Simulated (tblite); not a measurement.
# C8H21ClSSi2: the cost of one run

Programs: PySCF 2.14.0 with density-fitted response routines of our own, and tblite 0.8.0. All values are computed, except where a source is named. Atoms count from 0 throughout.

## Step 1: The starting structure

33 atoms, charge 0, multiplicity 1; geometry from: MMFF94s geometry.

Bonds of the start (Å): C0–C1 1.53, C0–H12 1.09, C0–H13 1.10, C0–H14 1.10, C10–H30 1.09, C10–H31 1.09, C10–H32 1.09, C1–C2 1.56, C1–C3 1.53, C1–S4 1.85, C2–H15 1.11, C2–H16 1.09, C2–H17 1.09, C3–H18 1.10, C3–H19 1.08, C3–H20 1.09, C6–H21 1.10, C6–H22 1.08, C6–H23 1.10, C7–H24 1.10, C7–H25 1.09, C7–H26 1.09, C9–H27 1.09, C9–H28 1.10 and more.

## Step 2: GFN2-xTB relaxation, conformer 1

What the job is given:

```
{"job": {"xc": "GFN2-xTB", "basis": "xTB", "kind": "relax"}, "charge": 0, "multiplicity": 1}
C      2.384700    -0.666200    -1.157500
C      2.329600     0.394900    -0.056900
C      3.744500     0.476300     0.592500
C      1.975300     1.773100    -0.629200
S      1.193000    -0.036000     1.333100
Si    -0.686800    -0.873300     0.685000
C     -0.418600    -2.490500    -0.174800
C     -1.646900    -1.159400     2.267200
Si    -2.008000     0.500300    -0.627800
C     -2.021300     2.213200     0.077400
C     -3.725100    -0.219100    -0.680100
Cl    -1.311300     0.560700    -2.555500
H      2.563200    -1.665100    -0.749900
H      3.182100    -0.441600    -1.874000
H      1.446000    -0.676800    -1.733400
H      3.776600     1.239500     1.392600
H      4.487500     0.760600    -0.157200
H      4.047600    -0.485000     1.018300
H      1.960400     2.543700     0.160600
H      1.008500     1.765600    -1.109600
H      2.709200     2.082200    -1.367500
H     -1.365100    -3.035900    -0.266800
H     -0.006600    -2.364400    -1.165600
H      0.262300    -3.138800     0.391600
H     -2.612400    -1.638300     2.052200
H     -1.860600    -0.225200     2.792900
H     -1.098100    -1.815700     2.943400
H     -2.407900     2.223700     1.099600
H     -1.011000     2.647500     0.096900
H     -2.645000     2.882200    -0.516300
H     -4.161000    -0.252600     0.320600
H     -4.384600     0.387400    -1.308700
H     -3.717200    -1.235100    -1.081400
```

Run with:

```
$ OMP_NUM_THREADS=1 python ens_run.py task.json out
```

One launch serves the whole session.

**Question.** How long does this first job take on 1 thread of Arm Neoverse N1, shared host?

About 6.6 s.
